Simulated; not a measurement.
# Al7BN8 (wurtzite Al7BN8): relaxing cell and atoms and relaxing the atoms

Aim: for Al7BN8 (wurtzite Al7BN8), 6 runs in a chain (relaxing cell and atoms and relaxing the atoms).

Computed with an electronic-structure code (DFT PBE, scalar-relativistic, plane waves, PAW, unless a step's input says otherwise).

### 1 The starting structure

It takes space group P3m1 (No. 156, trigonal). Conventional cell: a = 6.120 Å, b = 6.120 Å, c = 4.920 Å, α = 90.00°, β = 90.00°, γ = 120.00°. Around Al (site symmetry m) lie 4 N at 1.86 to 1.88 Å. Al (site symmetry 3m) has 4 N at 1.86 to 1.88 Å as nearest neighbours. Around B (site symmetry 3m) lie 4 N at 1.86 to 1.88 Å. Around N (site symmetry 3m) lie 3 Al at 1.86 Å and 1 B at 1.88 Å. N (site symmetry m) is surrounded by 1 B at 1.86 Å and 3 Al at 1.86 to 1.88 Å. N (site symmetry m) has 4 Al at 1.86 to 1.88 Å as nearest neighbours. N (site symmetry 3m) is surrounded by 4 Al at 1.86 to 1.88 Å.

As a file:

```cif
data_structure
_symmetry_space_group_name_H-M 'P3m1'
_symmetry_Int_Tables_number 156
_cell_length_a 6.1200
_cell_length_b 6.1200
_cell_length_c 4.9200
_cell_angle_alpha 90.000
_cell_angle_beta 90.000
_cell_angle_gamma 120.000
_cell_volume 159.59
loop_
_atom_site_label
_atom_site_type_symbol
_atom_site_symmetry_multiplicity
_atom_site_Wyckoff_symbol
_atom_site_fract_x
_atom_site_fract_y
_atom_site_fract_z
_atom_site_occupancy
Al1 Al 3 d 0.16667 0.83333 0.50000 1
Al2 Al 3 d 0.00000 0.50000 0.00000 1
Al3 Al 1 c 0.66667 0.33333 0.50000 1
B1 B 1 a 0.00000 0.00000 0.00000 1
N1 N 1 a 0.00000 0.00000 0.38200 1
N2 N 3 d 0.16667 0.83333 0.88200 1
N3 N 3 d 0.00000 0.50000 0.38200 1
N4 N 1 c 0.66667 0.33333 0.88200 1
```

### 2 Relaxing cell and atoms: Al7BN8 (wurtzite Al7BN8), no spin

input.yaml reads:

```yaml
crystal:
  lattice:
    - [6.12, 0.0, 0.0]
    - [-3.06, 5.3000754712, 0.0]
    - [0.0, 0.0, 4.92]
  atoms:
    - { symbol: Al, position: [0.3333333333, 0.1666666667, 0.5] }
    - { symbol: Al, position: [0.1666666667, 0.8333333333, 0.0] }
    - { symbol: Al, position: [0.3333333333, 0.6666666667, 0.5] }
    - { symbol: Al, position: [0.6666666667, 0.3333333333, 0.0] }
    - { symbol: Al, position: [0.8333333333, 0.1666666667, 0.5] }
    - { symbol: Al, position: [0.6666666667, 0.8333333333, 0.0] }
    - { symbol: Al, position: [0.8333333333, 0.6666666667, 0.5] }
    - { symbol: B, position: [0.1666666667, 0.3333333333, 0.0] }
    - { symbol: "N", position: [0.1666666667, 0.3333333333, 0.382] }
    - { symbol: "N", position: [0.3333333333, 0.1666666667, 0.882] }
    - { symbol: "N", position: [0.1666666667, 0.8333333333, 0.382] }
    - { symbol: "N", position: [0.3333333333, 0.6666666667, 0.882] }
    - { symbol: "N", position: [0.6666666667, 0.3333333333, 0.382] }
    - { symbol: "N", position: [0.8333333333, 0.1666666667, 0.882] }
    - { symbol: "N", position: [0.6666666667, 0.8333333333, 0.382] }
    - { symbol: "N", position: [0.8333333333, 0.6666666667, 0.882] }
scf:
  occupations: { method: fixed }
output:
  forces: true
  stress: true
  eigenvalues: true
hamiltonian:
  xc: pbe
kpoints:
  mp_grid: { grid: [4, 4, 5] }
relax:
  f_tol: 0.01
  max_steps: 60
  cell: { stress_tol: 0.05 }
```

The run is started by

```bash
$ dft run input.yaml --threads 8 --pin off --max-ram 20480MiB --backend cpu --events-out ev --progress --plain --runs-dir out
```

What it wrote:

```text
Warning: RAYON_NUM_THREADS=8 ignored (pool sized by the plan → 8); use --threads N
Engine: dft, x86_64-unknown-linux-gnu
Pseudopotentials: kind: paw
Pseudopotential: Al, paw, valence charge 3, recommended cutoff 420 eV (normal), Al.paw
Pseudopotential: B, paw, valence charge 3, recommended cutoff 420 eV (normal), B.paw
Pseudopotential: N, paw, valence charge 5, recommended cutoff 420 eV (normal), N.paw
Functional definition: PBE
  parameter kappa = 0.804
  parameter beta = 0.06672455060314922
  exchange = pbe_x(kappa = kappa, mu = beta*pi^2/3)
  correlation = pbe_c(beta = beta)
Crystal: 16 atoms, lattice volume = 159.587 Å³
Basis set: ecut = 420 eV, 3143 PW (Γ), exchange–correlation on 90×90×72 points (8 copies of the dense FFT grid, shifted against one another)
Bands: 48, of which v1, the nominal top of the filled ones, is band 32 counted from 1 (31 counted from 0)
Symmetry: 6 space group operations
Space group: P3m1 (ITA 156), of the structure as read, at distance tolerance 5.4e-5 Å
k-points: 14 of 80 (time reversal used)
Non-local potential: Al, projectors of the file, l = 0: 2, l = 1: 2, l = 2: 1
Non-local potential: B, projectors of the file, l = 0: 2, l = 1: 2, l = 2: 1
Non-local potential: N, projectors of the file, l = 0: 2, l = 1: 2, l = 2: 1
PAW form: soft (Blöchl's): semilocal exchange-correlation on the pseudo side does not see the compensation charge
PAW one-centre angular grid: Al, 110 points (default); XC on 64 Gauss nodes
PAW one-centre angular grid: B, 110 points (default); XC on 64 Gauss nodes
PAW one-centre angular grid: N, 110 points (default); XC on 64 Gauss nodes
Initial density: superposition of atomic densities (neutral atoms: chi_scale 0, normalization atom), corrected by the library's trained network
Initial wavefunctions: pseudopotential atomic-orbital guess
Functional: x = pbe(κ = 0.804, μ = 0.2195149727645171), c = pbe(β = 0.06672455060314922)
SCF iter   1: F=—  HF=-7008.852789 eV  |F-HF|=—  |Δ(HF+E_count)|=         —  Δρ=1.61e-3  dr2=6.00e-3  ethr=1.77e-3  ⟨swp⟩=4.4  Hψ=2532  notcnv=0  defer=181
preconditioner: auto → Resta (q_TF=auto, 2.343 Å⁻¹)  ε∞=4.2  [insulator: Δε(μ)=3.821 eV  Ē_g=13.183 eV  n_scr=26 (ndim 8)  ℏωp=23.5 eV  f_vac=0.000  ε∞_Penn≈4.2]
SCF iter   2: F=—  HF=-7008.851858 eV  |F-HF|=—  |Δ(HF+E_count)|=   9.30e-4  Δρ=8.11e-4  dr2=1.22e-3  ethr=9.38e-6  ⟨swp⟩=2.1  Hψ=1227  notcnv=0  defer=196
SCF iter   3: F=—  HF=-7008.851998 eV  |F-HF|=—  |Δ(HF+E_count)|=   1.39e-4  Δρ=2.76e-4  dr2=1.62e-4  ethr=1.90e-6  ⟨swp⟩=2.1  Hψ=910  notcnv=0  defer=196
SCF iter   4: F=—  HF=-7008.851994 eV  |F-HF|=—  |Δ(HF+E_count)|=   3.52e-6  Δρ=1.16e-4  dr2=2.73e-5  ethr=2.53e-7  ⟨swp⟩=2.0  Hψ=894  notcnv=0  defer=164
SCF iter   5: F=—  HF=-7008.851295 eV  |F-HF|=—  |Δ(HF+E_count)|=   6.99e-4  Δρ=3.76e-5  dr2=1.95e-6  ethr=4.26e-8  ⟨swp⟩=2.0  Hψ=895  notcnv=0  defer=135
SCF iter   6: F=—  HF=-7008.851295 eV  |F-HF|=—  |Δ(HF+E_count)|=   4.28e-7  Δρ=1.16e-5  dr2=1.76e-7  ethr=3.05e-9  ⟨swp⟩=2.0  Hψ=954  notcnv=0  defer=135
SCF iter   7: F=-7008.851295 eV  HF=-7008.851295 eV  |F-HF|=2.56e-9  |Δ(HF+E_count)|=   4.11e-9  Δρ=3.03e-6  dr2=1.07e-8  ethr=1.56e-10  ⟨swp⟩=14.6  Hψ=3748  notcnv=0
SCF 1 converged in 7 iterations: F = -7008.851295 eV  dr2 = 1.07e-8
relax step   1: F+E_penalty+E_count = -7008.85129548 eV  Δ(F+E_penalty+E_count) = +0.000e0 eV  max|allowed force component| = 3.106e0 eV/Å  Δτ_max = 0.0000 Å  P = +4.156 GPa  Ω = 159.587 Å³  (7 SCF iters, dr2 threshold 1.00e-7 eV, accepted)
Crystal: 16 atoms, lattice volume = 159.132 Å³
Initial density: handed on by an earlier stage of this run
Initial wavefunctions: those handed on with the density
iter 1 solved again at ethr=6.74e-4 eV; its pass at ethr=3.10e-3 eV (dr2=4.31e-1 eV) is discarded
SCF iter   1: F=—  HF=-7010.013191 eV  |F-HF|=—  |Δ(HF+E_count)|=         —  Δρ=1.49e-2  dr2=4.39e-1  ethr=6.74e-4  ⟨swp⟩=1.0  Hψ=2616  notcnv=0  defer=145
preconditioner: auto → Resta (q_TF=auto, 2.344 Å⁻¹)  ε∞=4.1  [insulator: Δε(μ)=4.079 eV  Ē_g=13.337 eV  n_scr=26 (ndim 8)  ℏωp=23.5 eV  f_vac=0.000  ε∞_Penn≈4.1]
SCF iter   2: F=—  HF=-7009.901423 eV  |F-HF|=—  |Δ(HF+E_count)|=   1.12e-1  Δρ=5.97e-3  dr2=5.50e-2  ethr=6.74e-4  ⟨swp⟩=2.1  Hψ=870  notcnv=0  defer=194
SCF iter   3: F=—  HF=-7009.888621 eV  |F-HF|=—  |Δ(HF+E_count)|=   1.28e-2  Δρ=1.75e-3  dr2=3.76e-3  ethr=8.59e-5  ⟨swp⟩=2.9  Hψ=913  notcnv=0  defer=196
SCF iter   4: F=—  HF=-7009.888168 eV  |F-HF|=—  |Δ(HF+E_count)|=   4.54e-4  Δρ=6.00e-4  dr2=5.65e-4  ethr=5.87e-6  ⟨swp⟩=2.2  Hψ=954  notcnv=0  defer=196
SCF iter   5: F=—  HF=-7009.887667 eV  |F-HF|=—  |Δ(HF+E_count)|=   5.00e-4  Δρ=1.29e-4  dr2=2.97e-5  ethr=8.83e-7  ⟨swp⟩=2.6  Hψ=1086  notcnv=0  defer=170
SCF iter   6: F=—  HF=-7009.887668 eV  |F-HF|=—  |Δ(HF+E_count)|=   6.79e-7  Δρ=7.37e-5  dr2=7.76e-6  ethr=4.65e-8  ⟨swp⟩=2.1  Hψ=902  notcnv=0  defer=183
SCF iter   7: F=-7009.887666 eV  HF=-7009.887666 eV  |F-HF|=3.39e-8  |Δ(HF+E_count)|=   1.56e-6  Δρ=1.56e-5  dr2=2.92e-7  ethr=2.50e-9  ⟨swp⟩=14.9  Hψ=4652  notcnv=0
SCF 2 converged in 7 iterations: F = -7009.887666 eV  dr2 = 2.92e-7
relax step   2: F+E_penalty+E_count = -7009.88766648 eV  Δ(F+E_penalty+E_count) = -1.036e0 eV  max|allowed force component| = 1.805e0 eV/Å  Δτ_max = 0.1365 Å  P = +2.255 GPa  Ω = 159.132 Å³  energy of the carried Pulay correction = +1.483e-3 eV  (7 SCF iters, dr2 threshold 1.60e-6 eV, accepted)
Crystal: 16 atoms, lattice volume = 158.325 Å³
Basis set: ecut = 420 eV, 3047 PW (Γ), exchange–correlation on 90×90×72 points (8 copies of the dense FFT grid, shifted against one another)
iter 1 solved again at ethr=1.94e-3 eV; its pass at ethr=3.10e-3 eV (dr2=1.24e0 eV) is discarded
SCF iter   1: F=—  HF=-7010.349755 eV  |F-HF|=—  |Δ(HF+E_count)|=         —  Δρ=2.34e-2  dr2=1.26e0  ethr=1.94e-3  ⟨swp⟩=1.0  Hψ=2734  notcnv=0  defer=132
preconditioner: auto → Resta (q_TF=auto, 2.346 Å⁻¹)  ε∞=4.1  [insulator: Δε(μ)=3.892 eV  Ē_g=13.438 eV  n_scr=26 (ndim 8)  ℏωp=23.6 eV  f_vac=0.000  ε∞_Penn≈4.1]
SCF iter   2: F=—  HF=-7010.016652 eV  |F-HF|=—  |Δ(HF+E_count)|=   3.33e-1  Δρ=9.02e-3  dr2=1.35e-1  ethr=1.94e-3  ⟨swp⟩=2.2  Hψ=902  notcnv=0  defer=192
SCF iter   3: F=—  HF=-7009.981005 eV  |F-HF|=—  |Δ(HF+E_count)|=   3.56e-2  Δρ=2.77e-3  dr2=9.18e-3  ethr=2.11e-4  ⟨swp⟩=2.6  Hψ=1125  notcnv=0  defer=192
SCF iter   4: F=—  HF=-7009.979940 eV  |F-HF|=—  |Δ(HF+E_count)|=   1.07e-3  Δρ=9.24e-4  dr2=1.26e-3  ethr=1.43e-5  ⟨swp⟩=2.0  Hψ=1019  notcnv=0  defer=195
SCF iter   5: F=—  HF=-7009.979582 eV  |F-HF|=—  |Δ(HF+E_count)|=   3.58e-4  Δρ=2.41e-4  dr2=9.53e-5  ethr=1.97e-6  ⟨swp⟩=2.6  Hψ=944  notcnv=0  defer=195
SCF iter   6: F=—  HF=-7009.979579 eV  |F-HF|=—  |Δ(HF+E_count)|=   3.13e-6  Δρ=1.05e-4  dr2=1.51e-5  ethr=1.49e-7  ⟨swp⟩=2.0  Hψ=955  notcnv=0  defer=196
SCF iter   7: F=-7009.979578 eV  HF=-7009.979578 eV  |F-HF|=1.14e-7  |Δ(HF+E_count)|=   1.23e-6  Δρ=2.14e-5  dr2=5.73e-7  ethr=2.50e-9  ⟨swp⟩=15.6  Hψ=4800  notcnv=0
SCF 3 converged in 7 iterations: F = -7009.979578 eV  dr2 = 5.73e-7
relax step   3: F+E_penalty+E_count = -7009.97957822 eV  Δ(F+E_penalty+E_count) = -9.191e-2 eV  max|allowed force component| = 3.648e0 eV/Å  Δτ_max = 0.1747 Å  P = +3.034 GPa  Ω = 158.325 Å³  energy of the carried Pulay correction = +4.125e-3 eV  (7 SCF iters, dr2 threshold 1.60e-6 eV, accepted)
[... 12 lines left out ...]
relax step   4: F+E_penalty+E_count = -7010.25389565 eV  Δ(F+E_penalty+E_count) = -2.743e-1 eV  max|allowed force component| = 7.003e-1 eV/Å  Δτ_max = 0.1082 Å  P = -0.807 GPa  Ω = 160.798 Å³  energy of the carried Pulay correction = -3.927e-3 eV  (7 SCF iters, dr2 threshold 1.60e-6 eV, accepted)
[... 11 lines left out ...]
relax step   5: F+E_penalty+E_count = -7010.27771056 eV  Δ(F+E_penalty+E_count) = -2.381e-2 eV  max|allowed force component| = 1.398e-1 eV/Å  Δτ_max = 0.0307 Å  P = +0.219 GPa  Ω = 159.882 Å³  energy of the carried Pulay correction = -9.587e-4 eV  (6 SCF iters, dr2 threshold 1.60e-6 eV, accepted)
[... 8 lines left out ...]
relax step   6: F+E_penalty+E_count = -7010.28122315 eV  Δ(F+E_penalty+E_count) = -3.513e-3 eV  max|allowed force component| = 2.498e-2 eV/Å  Δτ_max = 0.0064 Å  P = +0.289 GPa  Ω = 159.858 Å³  energy of the carried Pulay correction = -8.797e-4 eV  (4 SCF iters, dr2 threshold 1.60e-6 eV, accepted)
[... 9 lines left out ...]
relax step   7: F+E_penalty+E_count = -7010.28103637 eV  Δ(F+E_penalty+E_count) = +1.868e-4 eV  max|allowed force component| = 3.304e-2 eV/Å  Δτ_max = 0.0057 Å  P = -0.028 GPa  Ω = 160.131 Å³  energy of the carried Pulay correction = -1.766e-3 eV  (4 SCF iters, dr2 threshold 1.60e-6 eV, accepted)
[... 8 lines left out ...]
relax step   8: F+E_penalty+E_count = -7010.28142389 eV  Δ(F+E_penalty+E_count) = -3.875e-4 eV  max|allowed force component| = 2.903e-3 eV/Å  Δτ_max = 0.0026 Å  P = -0.005 GPa  Ω = 160.104 Å³  energy of the carried Pulay correction = -1.678e-3 eV  (4 SCF iters, dr2 threshold 1.78e-7 eV, accepted)
Initial wavefunctions: pseudopotential atomic-orbital guess (no wavefunctions were taken with the density)
iter 1 solved again at ethr=3.77e-8 eV; its pass at ethr=3.10e-3 eV (dr2=2.41e-5 eV) is discarded
SCF iter   1: F=—  HF=-7010.283204 eV  |F-HF|=—  |Δ(HF+E_count)|=         —  Δρ=3.22e-5  dr2=3.18e-7  ethr=3.77e-8  ⟨swp⟩=3.0  Hψ=4135  notcnv=0  defer=195
preconditioner: auto → Resta (q_TF=auto, 2.342 Å⁻¹)  ε∞=4.1  [insulator: Δε(μ)=3.819 eV  Ē_g=13.331 eV  n_scr=26 (ndim 8)  ℏωp=23.5 eV  f_vac=0.000  ε∞_Penn≈4.1]
SCF iter   2: F=—  HF=-7010.282860 eV  |F-HF|=—  |Δ(HF+E_count)|=   3.44e-4  Δρ=1.67e-5  dr2=7.68e-8  ethr=4.97e-10  ⟨swp⟩=2.0  Hψ=991  notcnv=0  defer=173
SCF iter   3: F=—  HF=-7010.282861 eV  |F-HF|=—  |Δ(HF+E_count)|=   2.97e-7  Δρ=4.27e-6  dr2=1.03e-8  ethr=1.20e-10  ⟨swp⟩=2.6  Hψ=1096  notcnv=0  defer=173
SCF iter   4: F=—  HF=-7010.282861 eV  |F-HF|=—  |Δ(HF+E_count)|=   1.75e-8  Δρ=9.45e-7  dr2=1.18e-9  ethr=1.61e-11  ⟨swp⟩=2.0  Hψ=947  notcnv=0  defer=173
SCF iter   5: F=—  HF=-7010.282861 eV  |F-HF|=—  |Δ(HF+E_count)|=  7.09e-11  Δρ=5.10e-7  dr2=2.46e-10  ethr=1.85e-12  ⟨swp⟩=2.0  Hψ=859  notcnv=0  defer=173
SCF iter   6: F=-7010.282861 eV  HF=-7010.282861 eV  |F-HF|=0.00e0  |Δ(HF+E_count)|=  1.07e-10  Δρ=1.07e-7  dr2=1.20e-11  ethr=1.00e-12  ⟨swp⟩=16.2  Hψ=4272  notcnv=0
SCF 9 converged in 6 iterations: F = -7010.282861 eV  dr2 = 1.20e-11
relax step   9: F+E_penalty+E_count = -7010.28286059 eV  Δ(F+E_penalty+E_count) = -1.437e-3 eV  max|allowed force component| = 2.804e-3 eV/Å  Δτ_max = 0.0000 Å  P = +0.025 GPa  Ω = 160.104 Å³  stress off target by 3.03e-2 GPa  SCF on the basis re-selected at this cell (its energy is not comparable with the rows above)  (6 SCF iters)
basis re-selected at this cell: Δ(F+E_penalty+E_count) = -1.437e-3 eV, ΔP = +0.030 GPa vs the last step (what re-selecting the basis moved, of the pressure what is left beyond the Pulay correction that the steps carried, after the strain that the cell walked since its last selection, with what the two solves' SCF thresholds leave and, on support functions, any second-order correction that the steps lacked; it is no measure of the basis error at this ecutwfc). This SCF's stress stands 3.03e-2 GPa from its target on what of the cell is left free (relax.cell.stress_tol is 5.00e-2 GPa) and its largest allowed force component is 2.80e-3 eV/Å (relax.f_tol is 1.00e-2 eV/Å): within both
SCF converged after 6 iterations
Free energy (F): -7010.282861 eV
Harris-Foulkes:  -7010.282861 eV  (|F-HF|=0.00e0)
Internal energy: -7010.282861 eV  (E = F + TS)
E sigma→0 (E₀):  -7010.282861 eV
Fermi energy:    7.338989 eV
--- Per-component energies (eV) ---
  E_band       = 121.015623
  E_kinetic    = 1291.287034
  E_local      = -1810.393250  (includes V_loc(G=0)·N_el)
  E_nonlocal   = 443.789500
  E_hartree    = 624.557698
  E_xc         = -803.683041
  E_vxc        = -868.526300  (∫ρ·V_xc dr)
  E_paw        = -4371.651555  (= ΣΔE_a)
  E_vpaw       = -184.257583  (= ΣTr[D̂ρ^β])
  E_aug_tail   = 0.000766  (compensation charges beyond the density's cutoff)
  E_ewald      = -2384.190013
  E_smearing   = -0.000000  (= −TS)
  E_closure    = -0.000000  (closes the sum)
  Σ components = -7010.282861   (vs F -7010.282861, Δ=0.00e0)
--- Forces (eV/Å), atoms counted from 1 ---
  atom   1  Al     0.00148080    -0.00085494    -0.00280939
  atom   2  Al     0.00134663     0.00077748    -0.00149078
  atom   3  Al     0.00000000     0.00170988    -0.00280939
  atom   4  Al    -0.00000000    -0.00155496    -0.00149078
  atom   5  Al    -0.00148080    -0.00085494    -0.00280939
  atom   6  Al    -0.00134663     0.00077748    -0.00149078
  atom   7  Al     0.00000000    -0.00000000    -0.00003679
  atom   8  B     -0.00000000     0.00000000    -0.00205826
  atom   9  N     -0.00000000     0.00000000     0.00276799
  atom  10  N     -0.00015461     0.00008927     0.00174051
  atom  11  N     -0.00038867    -0.00022440     0.00212157
  atom  12  N      0.00000000    -0.00017853     0.00174051
  atom  13  N     -0.00000000     0.00044880     0.00212157
  atom  14  N      0.00015461     0.00008927     0.00174051
  atom  15  N      0.00038867    -0.00022440     0.00212157
  atom  16  N      0.00000000    -0.00000000     0.00054895
  max |Σ_I F_I| component: 9.24e-5 eV/Å
--- Stress (GPa, compression-positive) ---
        0.030269       0.000000      -0.000000
        0.000000       0.030269       0.000000
       -0.000000       0.000000       0.015431
  P = ⅓ Tr σ = 0.0253 GPa (0.253 kbar)
--- Band table (eV; the first three rows and the last of 14) ---
  k-point 0: bands = ["-8.2665", "-6.4208", "-5.9717", "-5.9717", "-5.8885", "-5.3463", "-5.3056", "-5.3056", "0.7054", "1.1536", "1.7763", "1.7763", "2.6528", "3.0681", "3.0681", "3.1197", "3.9160", "3.9160", "4.6163", "4.6163", "5.2917", "5.3321", "5.6022", "5.6022", "6.3728", "6.3728", "6.6729", "6.6729", "6.8689", "7.2326", "7.2326", "7.3390", "11.1577", "12.2811", "13.0178", "13.2874", "13.2874", "13.5277", "13.5277", "14.1488", "15.3469", "15.3469", "15.7301", "16.7369", "16.7369", "17.2611", "18.2966", "18.4254"]
  k-point 1: bands = ["-8.1115", "-6.4270", "-6.1116", "-5.9014", "-5.9014", "-5.4246", "-5.3488", "-5.3488", "0.7057", "1.4818", "1.5557", "1.5557", "2.2814", "2.5362", "2.5362", "3.6460", "4.3931", "4.3931", "4.8883", "4.8883", "5.3931", "5.7058", "5.9823", "5.9823", "6.3105", "6.3105", "6.5023", "6.6557", "6.6557", "6.7107", "7.1579", "7.1579", "11.3615", "12.3087", "12.7268", "12.7268", "12.9636", "13.5378", "13.5378", "14.2609", "16.1036", "16.1036", "16.1950", "16.7540", "17.0427", "17.0427", "17.6776", "17.6776"]
  k-point 2: bands = ["-7.6868", "-6.9397", "-6.0535", "-5.7347", "-5.7347", "-5.6152", "-5.4723", "-5.4723", "0.5612", "1.4089", "1.4089", "1.6715", "1.8270", "1.8270", "2.8257", "4.4460", "4.9371", "4.9371", "5.0756", "5.5980", "5.5980", "5.6327", "5.9111", "5.9924", "5.9924", "6.3186", "6.3186", "6.3828", "6.7440", "6.7440", "6.9893", "6.9893", "11.1726", "12.4651", "12.4651", "12.5350", "13.3556", "13.3556", "13.7371", "14.2386", "15.2915", "16.4030", "16.4030", "16.9048", "17.0643", "17.0643", "17.3820", "17.7137"]
  k-point 13: bands = ["-7.2507", "-6.6499", "-6.3750", "-6.2551", "-5.9767", "-5.7710", "-5.5690", "-5.3764", "1.2913", "2.1503", "2.3108", "2.4475", "2.6363", "2.8080", "3.0615", "3.3600", "3.8385", "4.0439", "4.3051", "4.6015", "5.0943", "5.4434", "5.5592", "5.6971", "5.7758", "6.0041", "6.0534", "6.3563", "6.5081", "6.5629", "6.6534", "6.7013", "12.4638", "13.2246", "13.5675", "13.8981", "14.0218", "14.5001", "14.7542", "15.1242", "15.7911", "15.9516", "16.1933", "16.4894", "16.6147", "16.8901", "17.3290", "17.4749"]
--- Relaxed structure (8 steps of the walk, 8 accepted, 1 SCFs on fresh bases) ---
  F+E_penalty+E_count = -7010.28286059 eV   max|allowed force component| = 2.804e-3 eV/Å   (the final SCF, on the basis selected at the relaxed cell)
  cell:  # Å, volume = 160.1037 Å³
    - [6.140812256253803, 1.3037979641951473e-33, -5.7946576186450995e-34]
    - [-3.0704061281269013, 5.318099413786629, -7.139312598636842e-34]
    - [-4.658450242422935e-34, -9.31690048484587e-34, 4.9025160208641685]
  atoms:
    - { symbol: Al, position: [0.32840173310425924, 0.17159826689574065, 0.49727925916680427] }
    - { symbol: Al, position: [0.16508659949393556, 0.8325432997469678, 0.0009285061610244652] }
    - { symbol: Al, position: [0.3284017331042593, 0.6568034662085186, 0.49727925916680427] }
    - { symbol: Al, position: [0.6674567002530322, 0.3349134005060644, 0.0009285061610244649] }
    - { symbol: Al, position: [0.8431965337914813, 0.17159826689574065, 0.49727925916680427] }
    - { symbol: Al, position: [0.6674567002530323, 0.8325432997469678, 0.0009285061610244652] }
    - { symbol: Al, position: [0.8333333333333333, 0.6666666666666666, 0.502379159885905] }
    - { symbol: B, position: [0.16666666666666669, 0.33333333333333337, 0.007465941068339893] }
    - { symbol: N, position: [0.16666666666666669, 0.33333333333333337, 0.33443266637030455] }
    - { symbol: N, position: [0.31637467149859505, 0.18362532850140492, 0.8899668998323114] }
    - { symbol: N, position: [0.16880493975241104, 0.8344024698762054, 0.38742230269788] }
    - { symbol: N, position: [0.3163746714985951, 0.6327493429971902, 0.8899668998323114] }
    - { symbol: N, position: [0.6655975301237944, 0.3311950602475888, 0.38742230269788] }
    - { symbol: N, position: [0.8672506570028099, 0.18362532850140492, 0.8899668998323114] }
    - { symbol: N, position: [0.6655975301237943, 0.8344024698762054, 0.38742230269788] }
    - { symbol: N, position: [0.8333333333333333, 0.6666666666666666, 0.8849313291013905] }
```

It took 11 s on 8 threads of AMD EPYC 7R13 (Zen 3), shared host; peak memory 0.71 GiB.

Step by step:

| step | energy from step 1 (eV/cell) | largest force component (eV/Å) | pressure (GPa) | volume (Å³) |
| --- | --- | --- | --- | --- |
| 1 | 0.0000 | 3.1058 | 4.16 | 159.59 |
| 2 | -1.0364 | 1.8047 | 2.25 | 159.13 |
| 3 | -1.1283 | 3.6478 | 3.03 | 158.33 |
| 4 | -1.4026 | 0.7003 | -0.81 | 160.80 |
| 5 | -1.4264 | 0.1398 | 0.22 | 159.88 |
| 6 | -1.4299 | 0.0250 | 0.29 | 159.86 |
| 7 | -1.4297 | 0.0330 | -0.03 | 160.13 |
| 8 | -1.4301 | 0.0029 | 0.00 | 160.10 |
| 9 | -1.4316 | 0.0028 | 0.03 | 160.10 |

Step 1 is the start. Step 9 repeats the geometry before it on a plane-wave basis chosen anew for that cell, so its energy need not be comparable with the rows above.

|  | before | after | change |
| --- | --- | --- | --- |
| a (Å) | 6.120 | 6.141 | +0.3 % |
| b (Å) | 6.120 | 6.141 | +0.3 % |
| c (Å) | 4.920 | 4.903 | -0.4 % |
| volume (Å³/atom) | 9.97 | 10.01 | +0.3 % |
| shortest distance (Å) | 1.860 | 1.603 | -13.8 % |
| space group (0.01 Å) | P3m1 | P3m1 | same |

The run keeps the 6 symmetry operations of the start, so it could not have lowered the symmetry.

[end of part 1 of 2]
